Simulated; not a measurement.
# Zn2B3: a trial structure relaxed, part 2 of 2

Where does Zn2B3 go from the start given, Ni3S2 type (R32, No. 155)?

DFT PBE, scalar-relativistic, plane waves, PAW.

**4. Full relaxation**

The input, input.yaml:

```yaml
crystal:
  lattice:
    - [2.5365415381, 1.4644729398, 2.5942141046]
    - [-2.5365415381, 1.4644729398, 2.5942141046]
    - [0.0, -2.9289458797, 2.5942141046]
  atoms:
    - { symbol: Zn, position: [0.2039574557, 0.2039574557, 0.2039574557] }
    - { symbol: Zn, position: [0.7960425443, 0.7960425443, 0.7960425443] }
    - { symbol: B, position: [0.5, 0.3122996633, 0.6877003367] }
    - { symbol: B, position: [0.6877003367, 0.5, 0.3122996633] }
    - { symbol: B, position: [0.3122996633, 0.6877003367, 0.5] }
basis:
  ecutwfc: 420
kpoints:
  mp_grid: { grid: [12, 12, 12] }
hamiltonian:
  xc: pbe
scf:
  occupations: { method: gaussian, width: 0.1 }
output:
  forces: true
  stress: true
  eigenvalues: true
relax:
  adjacent_minimum: "off"
  f_tol: 0.01
  max_steps: 80
  cell: { stress_tol: 0.05 }
```

On the command line:

```
> dft run input.yaml --threads 1 --pin off --max-ram 2560MiB --backend cpu --events-out ev --progress --plain --runs-dir out
```

Output:

```text
Warning: RAYON_NUM_THREADS=1 ignored (pool sized by the plan → 1); use --threads N
Engine: dft, aarch64-unknown-linux-gnu
Pseudopotentials: kind: paw
Pseudopotential: Zn, paw, valence charge 12, recommended cutoff 420 eV (normal), Zn.paw
Pseudopotential: B, paw, valence charge 3, recommended cutoff 420 eV (normal), B.paw
Functional definition: PBE
  parameter kappa = 0.804
  parameter beta = 0.06672455060314922
  exchange = pbe_x(kappa = kappa, mu = beta*pi^2/3)
  correlation = pbe_c(beta = beta)
Crystal: 5 atoms, lattice volume = 57.820 Å³
Basis set: ecut = 420 eV, 1143 PW (Γ), exchange–correlation on 54×54×54 points (8 copies of the dense FFT grid, shifted against one another)
Bands: 22, of which v1, the nominal top of the filled ones, is band 17 counted from 1 (16 counted from 0)
Symmetry: 6 space group operations
Space group: R32 (ITA 155), of the structure as read, at distance tolerance 3.9e-5 Å
k-points: 189 of 1728 (time reversal used)
Non-local potential: Zn, projectors of the file, l = 0: 2, l = 1: 2, l = 2: 3, l = 3: 1
Non-local potential: B, projectors of the file, l = 0: 2, l = 1: 2, l = 2: 1
PAW form: soft (Blöchl's): semilocal exchange-correlation on the pseudo side does not see the compensation charge
PAW one-centre angular grid: Zn, 590 points (default); XC on 64 Gauss nodes
PAW one-centre angular grid: B, 110 points (default); XC on 64 Gauss nodes
Initial density: superposition of atomic densities (neutral atoms: chi_scale 0, normalization atom), corrected by the library's trained network
Initial wavefunctions: pseudopotential atomic-orbital guess
Functional: x = pbe(κ = 0.804, μ = 0.2195149727645171), c = pbe(β = 0.06672455060314922)
SCF iter   1: F=—  HF=-7102.273048 eV  |F-HF|=—  |Δ(HF+E_count)|=         —  Δρ=4.66e-3  dr2=2.61e-2  ethr=1.77e-3  ⟨swp⟩=5.5  Hψ=18992  notcnv=0
preconditioner: auto → Kerker (q_TF=auto, 2.485 Å⁻¹)  [metal: Δε(μ)=0.011 eV  Ē_g=10.332 eV  σ=0.100 eV  W_gap=0.06  n_scr=20 (ndim 8)  ℏωp=28.1 eV  f_vac=0.000  D(μ)=2.12/eV (n_scr^D=20)]
SCF iter   2: F=—  HF=-7102.269668 eV  |F-HF|=—  |Δ(HF+E_count)|=   3.38e-3  Δρ=2.76e-3  dr2=8.98e-3  ethr=7.90e-5  ⟨swp⟩=1.0  Hψ=5670  notcnv=0
SCF iter   3: F=—  HF=-7102.268309 eV  |F-HF|=—  |Δ(HF+E_count)|=   1.36e-3  Δρ=1.71e-3  dr2=1.03e-3  ethr=2.72e-5  ⟨swp⟩=2.0  Hψ=6883  notcnv=0
SCF iter   4: F=—  HF=-7102.267721 eV  |F-HF|=—  |Δ(HF+E_count)|=   5.88e-4  Δρ=4.87e-4  dr2=1.60e-4  ethr=3.13e-6  ⟨swp⟩=2.0  Hψ=6908  notcnv=0
SCF iter   5: F=—  HF=-7102.267721 eV  |F-HF|=—  |Δ(HF+E_count)|=   6.45e-9  Δρ=1.13e-4  dr2=1.54e-5  ethr=4.83e-7  ⟨swp⟩=2.5  Hψ=6729  notcnv=0
SCF iter   6: F=—  HF=-7102.267724 eV  |F-HF|=—  |Δ(HF+E_count)|=   2.63e-6  Δρ=4.31e-5  dr2=8.08e-7  ethr=4.67e-8  ⟨swp⟩=2.1  Hψ=6687  notcnv=0
SCF iter   7: F=-7102.267724 eV  HF=-7102.267724 eV  |F-HF|=1.88e-8  |Δ(HF+E_count)|=   2.43e-7  Δρ=7.81e-6  dr2=3.84e-8  ethr=3.03e-10  ⟨swp⟩=6.8  Hψ=19858  notcnv=0
SCF 1 converged in 7 iterations: F = -7102.267724 eV  dr2 = 3.84e-8
relax step   1: F+E_penalty+E_count = -7102.26772374 eV  Δ(F+E_penalty+E_count) = +0.000e0 eV  max|allowed force component| = 1.305e-2 eV/Å  Δτ_max = 0.0000 Å  P = +0.124 GPa  Ω = 57.820 Å³  (7 SCF iters, dr2 threshold 1.00e-7 eV, accepted)
Crystal: 5 atoms, lattice volume = 57.814 Å³
Initial density: handed on by an earlier stage of this run
Initial wavefunctions: those handed on with the density
iter 1 solved again at ethr=1.73e-8 eV; its pass at ethr=3.10e-3 eV (dr2=5.72e-6 eV) is discarded
SCF iter   1: F=—  HF=-7102.267809 eV  |F-HF|=—  |Δ(HF+E_count)|=         —  Δρ=1.27e-4  dr2=6.84e-6  ethr=1.73e-8  ⟨swp⟩=2.8  Hψ=21948  notcnv=0
preconditioner: auto → Kerker (q_TF=auto, 2.485 Å⁻¹)  [metal: Δε(μ)=0.009 eV  Ē_g=10.297 eV  σ=0.100 eV  W_gap=0.05  n_scr=20 (ndim 8)  ℏωp=28.1 eV  f_vac=0.000  D(μ)=2.12/eV (n_scr^D=20)]
SCF iter   2: F=—  HF=-7102.267810 eV  |F-HF|=—  |Δ(HF+E_count)|=   1.88e-6  Δρ=7.11e-5  dr2=2.34e-6  ethr=1.73e-8  ⟨swp⟩=2.0  Hψ=7253  notcnv=0
SCF iter   3: F=—  HF=-7102.267810 eV  |F-HF|=—  |Δ(HF+E_count)|=   2.36e-8  Δρ=4.46e-5  dr2=6.52e-7  ethr=7.08e-9  ⟨swp⟩=2.0  Hψ=7027  notcnv=0
SCF iter   4: F=-7102.267810 eV  HF=-7102.267810 eV  |F-HF|=1.12e-8  |Δ(HF+E_count)|=   3.72e-7  Δρ=1.00e-5  dr2=5.79e-8  ethr=2.98e-10  ⟨swp⟩=3.0  Hψ=18267  notcnv=0
SCF 2 converged in 4 iterations: F = -7102.267810 eV  dr2 = 5.79e-8
relax step   2: F+E_penalty+E_count = -7102.26781010 eV  Δ(F+E_penalty+E_count) = -8.636e-5 eV  max|allowed force component| = 7.615e-3 eV/Å  Δτ_max = 0.0022 Å  P = +0.056 GPa  Ω = 57.814 Å³  energy of the carried Pulay correction = +8.316e-6 eV  (4 SCF iters, dr2 threshold 9.84e-8 eV, accepted)
Crystal: 5 atoms, lattice volume = 57.728 Å³
iter 1 solved again at ethr=1.12e-7 eV; its pass at ethr=3.10e-3 eV (dr2=3.68e-5 eV) is discarded
SCF iter   1: F=—  HF=-7102.267990 eV  |F-HF|=—  |Δ(HF+E_count)|=         —  Δρ=3.17e-4  dr2=3.80e-5  ethr=1.12e-7  ⟨swp⟩=3.2  Hψ=23842  notcnv=0
preconditioner: auto → Kerker (q_TF=auto, 2.485 Å⁻¹)  [metal: Δε(μ)=0.011 eV  Ē_g=10.296 eV  σ=0.100 eV  W_gap=0.06  n_scr=20 (ndim 8)  ℏωp=28.1 eV  f_vac=0.000  D(μ)=2.07/eV (n_scr^D=20)]
SCF iter   2: F=—  HF=-7102.267988 eV  |F-HF|=—  |Δ(HF+E_count)|=   1.37e-6  Δρ=1.86e-4  dr2=1.38e-5  ethr=1.12e-7  ⟨swp⟩=1.1  Hψ=4450  notcnv=0
SCF iter   3: F=—  HF=-7102.267991 eV  |F-HF|=—  |Δ(HF+E_count)|=   2.59e-6  Δρ=1.17e-4  dr2=5.35e-6  ethr=4.17e-8  ⟨swp⟩=2.0  Hψ=6905  notcnv=0
SCF iter   4: F=—  HF=-7102.267988 eV  |F-HF|=—  |Δ(HF+E_count)|=   2.97e-6  Δρ=2.45e-5  dr2=1.60e-7  ethr=1.62e-8  ⟨swp⟩=2.0  Hψ=7058  notcnv=0
SCF iter   5: F=—  HF=-7102.267988 eV  |F-HF|=—  |Δ(HF+E_count)|=   7.43e-8  Δρ=8.67e-6  dr2=2.39e-8  ethr=4.84e-10  ⟨swp⟩=2.0  Hψ=7043  notcnv=0
SCF iter   6: F=-7102.267988 eV  HF=-7102.267988 eV  |F-HF|=3.64e-10  |Δ(HF+E_count)|=   7.35e-9  Δρ=1.45e-6  dr2=8.67e-10  ethr=7.16e-11  ⟨swp⟩=4.0  Hψ=14192  notcnv=0
SCF 3 converged in 6 iterations: F = -7102.267988 eV  dr2 = 8.67e-10
relax step   3: F+E_penalty+E_count = -7102.26798809 eV  Δ(F+E_penalty+E_count) = -1.780e-4 eV  max|allowed force component| = 8.192e-4 eV/Å  Δτ_max = 0.0070 Å  P = +0.013 GPa  Ω = 57.728 Å³  energy of the carried Pulay correction = +1.183e-4 eV  (6 SCF iters, dr2 threshold 2.36e-8 eV, accepted)
Initial wavefunctions: pseudopotential atomic-orbital guess (no wavefunctions were taken with the density)
iter 1 solved again at ethr=5.42e-8 eV; its pass at ethr=3.10e-3 eV (dr2=1.79e-5 eV) is discarded
SCF iter   1: F=—  HF=-7102.267899 eV  |F-HF|=—  |Δ(HF+E_count)|=         —  Δρ=8.77e-6  dr2=7.21e-9  ethr=5.42e-8  ⟨swp⟩=3.0  Hψ=30519  notcnv=0
preconditioner: auto → Kerker (q_TF=auto, 2.485 Å⁻¹)  [metal: Δε(μ)=0.011 eV  Ē_g=10.298 eV  σ=0.100 eV  W_gap=0.06  n_scr=20 (ndim 8)  ℏωp=28.1 eV  f_vac=0.000  D(μ)=2.07/eV (n_scr^D=20)]
SCF iter   2: F=—  HF=-7102.267900 eV  |F-HF|=—  |Δ(HF+E_count)|=   6.31e-7  Δρ=6.84e-6  dr2=8.99e-9  ethr=2.18e-11  ⟨swp⟩=2.7  Hψ=7770  notcnv=0
SCF iter   3: F=—  HF=-7102.267900 eV  |F-HF|=—  |Δ(HF+E_count)|=   8.51e-9  Δρ=2.14e-6  dr2=5.68e-10  ethr=2.18e-11  ⟨swp⟩=2.0  Hψ=6480  notcnv=0
SCF iter   4: F=—  HF=-7102.267900 eV  |F-HF|=—  |Δ(HF+E_count)|=   1.42e-9  Δρ=3.71e-7  dr2=7.43e-11  ethr=1.72e-12  ⟨swp⟩=2.0  Hψ=7299  notcnv=0
SCF iter   5: F=-7102.267900 eV  HF=-7102.267900 eV  |F-HF|=1.64e-11  |Δ(HF+E_count)|=  5.00e-11  Δρ=2.46e-7  dr2=2.36e-11  ethr=1.00e-12  ⟨swp⟩=4.1  Hψ=14256  notcnv=0
SCF 4 converged in 5 iterations: F = -7102.267900 eV  dr2 = 2.36e-11
relax step   4: F+E_penalty+E_count = -7102.26789970 eV  Δ(F+E_penalty+E_count) = +8.838e-5 eV  max|allowed force component| = 9.308e-4 eV/Å  Δτ_max = 0.0000 Å  P = +0.012 GPa  Ω = 57.728 Å³  stress off target by 1.86e-2 GPa  SCF on the basis re-selected at this cell (its energy is not comparable with the rows above)  (5 SCF iters)
basis re-selected at this cell: Δ(F+E_penalty+E_count) = +8.838e-5 eV, ΔP = -0.001 GPa vs the last step (what re-selecting the basis moved, of the pressure what is left beyond the Pulay correction that the steps carried, after the strain that the cell walked since its last selection, with what the two solves' SCF thresholds leave and, on support functions, any second-order correction that the steps lacked; it is no measure of the basis error at this ecutwfc). This SCF's stress stands 1.86e-2 GPa from its target on what of the cell is left free (relax.cell.stress_tol is 5.00e-2 GPa) and its largest allowed force component is 9.31e-4 eV/Å (relax.f_tol is 1.00e-2 eV/Å): within both
SCF converged after 5 iterations
Free energy (F): -7102.267900 eV
Harris-Foulkes:  -7102.267900 eV  (|F-HF|=1.64e-11)
Internal energy: -7102.257527 eV  (E = F + TS)
E sigma→0 (E₀):  -7102.262713 eV
Entropy (-TS):   -0.010373 eV (-2.075 meV/atom)
Fermi energy:    8.458895 eV
--- Per-component energies (eV) ---
  E_band       = 79.215356
  E_kinetic    = 400.202650
  E_local      = -3525.912671  (includes V_loc(G=0)·N_el)
  E_nonlocal   = 1259.277512
  E_hartree    = 1476.731047
  E_xc         = -368.745723
  E_vxc        = -215.645733  (∫ρ·V_xc dr)
  E_paw        = -3885.886722  (= ΣΔE_a)
  E_vpaw       = -792.167791  (= ΣTr[D̂ρ^β])
  E_aug_tail   = -0.000694  (compensation charges beyond the density's cutoff)
  E_ewald      = -2457.922927
  E_smearing   = -0.010373  (= −TS)
  E_closure    = 0.000000  (closes the sum)
  Σ components = -7102.267900   (vs F -7102.267900, Δ=0.00e0)
--- Forces (eV/Å), atoms counted from 1 ---
  atom   1  Zn    -0.00000000    -0.00000000     0.00093080
  atom   2  Zn    -0.00000000     0.00000000    -0.00093080
  atom   3  B     -0.00023877     0.00041357     0.00000000
  atom   4  B     -0.00023877    -0.00041357    -0.00000000
  atom   5  B      0.00047754    -0.00000000     0.00000000
  max |Σ_I F_I| component: 1.69e-16 eV/Å
--- Stress (GPa, compression-positive) ---
        0.018574       0.000000      -0.000000
        0.000000       0.018574       0.000000
       -0.000000       0.000000      -0.000771
  P = ⅓ Tr σ = 0.0121 GPa (0.121 kbar)
--- Band table (eV; the first three rows and the last of 189) ---
  k-point 0: bands = ["-4.0333", "0.9179", "0.9179", "1.1257", "1.5181", "1.5181", "1.5907", "1.7010", "1.7010", "1.7869", "1.7869", "3.0529", "6.0397", "6.0397", "6.4333", "6.4333", "6.5129", "11.6769", "12.0627", "12.0627", "13.9379", "16.9921"]
  k-point 1: bands = ["-3.9894", "0.8637", "0.9346", "1.1599", "1.4968", "1.5213", "1.6003", "1.6765", "1.7010", "1.7861", "1.7983", "3.0116", "5.3701", "5.9424", "6.3403", "6.5861", "7.4292", "11.2704", "11.8667", "12.4607", "13.9744", "16.6351"]
  k-point 2: bands = ["-3.8627", "0.7433", "0.9745", "1.2226", "1.4608", "1.5113", "1.6220", "1.6308", "1.7006", "1.7876", "1.8062", "2.8194", "4.7605", "5.7986", "6.4299", "6.9009", "8.3506", "10.8056", "11.6419", "12.6845", "14.0747", "15.8871"]
  k-point 188: bands = ["-2.3456", "0.8519", "0.8519", "1.5319", "1.5858", "1.5858", "1.6698", "1.6698", "1.7454", "1.7735", "1.7735", "2.5054", "4.0107", "4.5535", "4.5535", "5.9191", "5.9191", "7.9189", "14.4778", "14.4778", "14.7048", "17.7613"]
--- Relaxed structure (3 steps of the walk, 3 accepted, 1 SCFs on fresh bases) ---
  F+E_penalty+E_count = -7102.26789970 eV   max|allowed force component| = 9.308e-4 eV/Å   (the final SCF, on the basis selected at the relaxed cell)
  cell:  # Å, volume = 57.7277 Å³
    - [2.538943822066989, 1.465859899111105, 2.5851597825189763]
    - [-2.538943822066989, 1.465859899111105, 2.5851597825189763]
    - [2.0531121909024763e-19, -2.931719798272035, 2.5851597824907233]
  atoms:
    - { symbol: Zn, position: [0.20276813784172848, 0.20276813784172848, 0.20276813784172854] }
    - { symbol: Zn, position: [0.7972318621582715, 0.7972318621582715, 0.7972318621582716] }
    - { symbol: B, position: [0.49999999999999994, 0.3123733988567896, 0.6876266011432102] }
    - { symbol: B, position: [0.6876266011432103, 0.5, 0.3123733988567897] }
    - { symbol: B, position: [0.3123733988567897, 0.6876266011432103, 0.5] }
```

Run time: 2 min. Hardware: 1 thread of Arm Neoverse V1, shared host; peak memory 0.52 GiB.

Step by step:

```csv
step,energy from step 1 (eV/cell),largest force component (eV/Å),pressure (GPa),volume (Å³)
1,0.0000,0.0131,0.12,57.82
2,-0.0001,0.0076,0.06,57.81
3,-0.0003,0.0008,0.01,57.73
4,-0.0002,0.0009,0.01,57.73
```

Step 1 is the start. Step 4 repeats the geometry before it on a plane-wave basis chosen anew for that cell, so its energy need not be comparable with the rows above.

Lengths and angles in the start's conventional setting:

|  | before | after | change |
| --- | --- | --- | --- |
| a (Å) | 5.073 | 5.078 | +0.1 % |
| b (Å) | 5.073 | 5.078 | +0.1 % |
| c (Å) | 7.783 | 7.755 | -0.3 % |
| volume (Å³/atom) | 11.56 | 11.55 | -0.2 % |
| shortest distance (Å) | 1.649 | 1.650 | +0.1 % |
| space group (0.01 Å) | R32 | R32 | same |

The run keeps the 6 symmetry operations of the start, so it could not have lowered the symmetry.

**5. Changing settings: n_extra_bands 16**

The input, input.yaml:

```yaml
crystal:
  lattice:
    - [2.5389438221, 1.4658598991, 2.5851597825]
    - [-2.5389438221, 1.4658598991, 2.5851597825]
    - [0.0, -2.9317197983, 2.5851597825]
  atoms:
    - { symbol: Zn, position: [0.2027681378, 0.2027681378, 0.2027681378] }
    - { symbol: Zn, position: [0.7972318622, 0.7972318622, 0.7972318622] }
    - { symbol: B, position: [0.5, 0.3123733989, 0.6876266011] }
    - { symbol: B, position: [0.6876266011, 0.5, 0.3123733989] }
    - { symbol: B, position: [0.3123733989, 0.6876266011, 0.5] }
basis:
  ecutwfc: 420
kpoints:
  mp_grid: { grid: [12, 12, 12] }
hamiltonian:
  xc: pbe
scf:
  occupations: { method: gaussian, width: 0.1 }
  n_extra_bands: 16
output:
  forces: true
  eigenvalues: true
  stress: true
```

On the command line:

```
> dft run input.yaml --threads 1 --pin off --max-ram 2560MiB --backend cpu --events-out ev --progress --plain --runs-dir out
```

Output (excerpt; [...] marks lines left out):

```text
Warning: RAYON_NUM_THREADS=1 ignored (pool sized by the plan → 1); use --threads N
scf.n_extra_bands = 16 over 17 filled bands (N_el = 33.0): the run solves 33 bands
[...]
[... 4 set-up lines as earlier in the session ...]
[...]
Crystal: 5 atoms, lattice volume = 57.728 Å³
Basis set: ecut = 420 eV, 1143 PW (Γ), exchange–correlation on 54×54×54 points (8 copies of the dense FFT grid, shifted against one another)
Bands: 33, of which v1, the nominal top of the filled ones, is band 17 counted from 1 (16 counted from 0)
[... 2 set-up lines as earlier in the session ...]
k-points: 189 of 1728 (time reversal used)
[...]
SCF iter   1: F=—  HF=-7102.273597 eV  |F-HF|=—  |Δ(HF+E_count)|=         —  Δρ=4.62e-3  dr2=2.54e-2  ethr=1.77e-3  ⟨swp⟩=5.2  Hψ=28832  notcnv=0  defer=725
[...]
SCF iter   7: F=-7102.267900 eV  HF=-7102.267900 eV  |F-HF|=2.60e-8  |Δ(HF+E_count)|=   2.72e-7  Δρ=8.71e-6  dr2=4.68e-8  ethr=3.03e-10  ⟨swp⟩=8.2  Hψ=35613  notcnv=0
[...]
SCF converged after 7 iterations
Free energy (F): -7102.267900 eV
[...]
E sigma→0 (E₀):  -7102.262713 eV
Entropy (-TS):   -0.010372 eV (-2.074 meV/atom)
Fermi energy:    8.458916 eV
[...]
--- Forces (eV/Å), atoms counted from 1 ---
  atom   1  Zn    -0.00000000    -0.00000000     0.00092407
  atom   2  Zn    -0.00000000     0.00000000    -0.00092407
  atom   3  B     -0.00017928     0.00031052     0.00000000
  atom   4  B     -0.00017928    -0.00031052    -0.00000000
  atom   5  B      0.00035856     0.00000000     0.00000000
[...]
--- Stress (GPa, compression-positive) ---
        0.019610       0.000000       0.000000
        0.000000       0.019610       0.000000
        0.000000       0.000000      -0.000476
  P = ⅓ Tr σ = 0.0129 GPa (0.129 kbar)
--- Band table (eV; the first three rows and the last of 189) ---
[...]
```

Wall time 37 s (1 thread of Arm Neoverse V1, shared host); peak memory 0.58 GiB.

```csv
run,ending,energy change,pressure (GPa),gap (eV),force (eV/Å),cycles,time
step 4,converged,0,0.0,0.00,0.00,-,2 min
variant,converged,0.0 meV/atom,0.0,0.00,0.00,7,37 s
```

With the changed band count the energy agrees within 0.5 meV/atom.

**6. Results**

What follows sums up all 2 parts. Changes of volume or cell count from the first structure of part 1.

Formation energies count from the elements, computed with the same settings in runs not shown here.

```
                          quantity                                                                       value
               cell (conventional)  a = 5.078 Å, b = 5.078 Å, c = 7.755 Å, α = 90.00°, β = 90.00°, γ = 120.00°
                       space group                                                               R32 (No. 155)
                            volume                                                               11.55 Å³/atom
                   gap on the mesh                                                                none (metal)
formation energy from the elements                                                              +0.708 eV/atom
```

**Reading.** The space group stayed R32, and from the first guess the volume went from 8.95 to 11.55 Å³/atom. The formation energy of +0.71 eV/atom is positive, so the elements lie lower than this structure; another structure of the compound can lie lower.
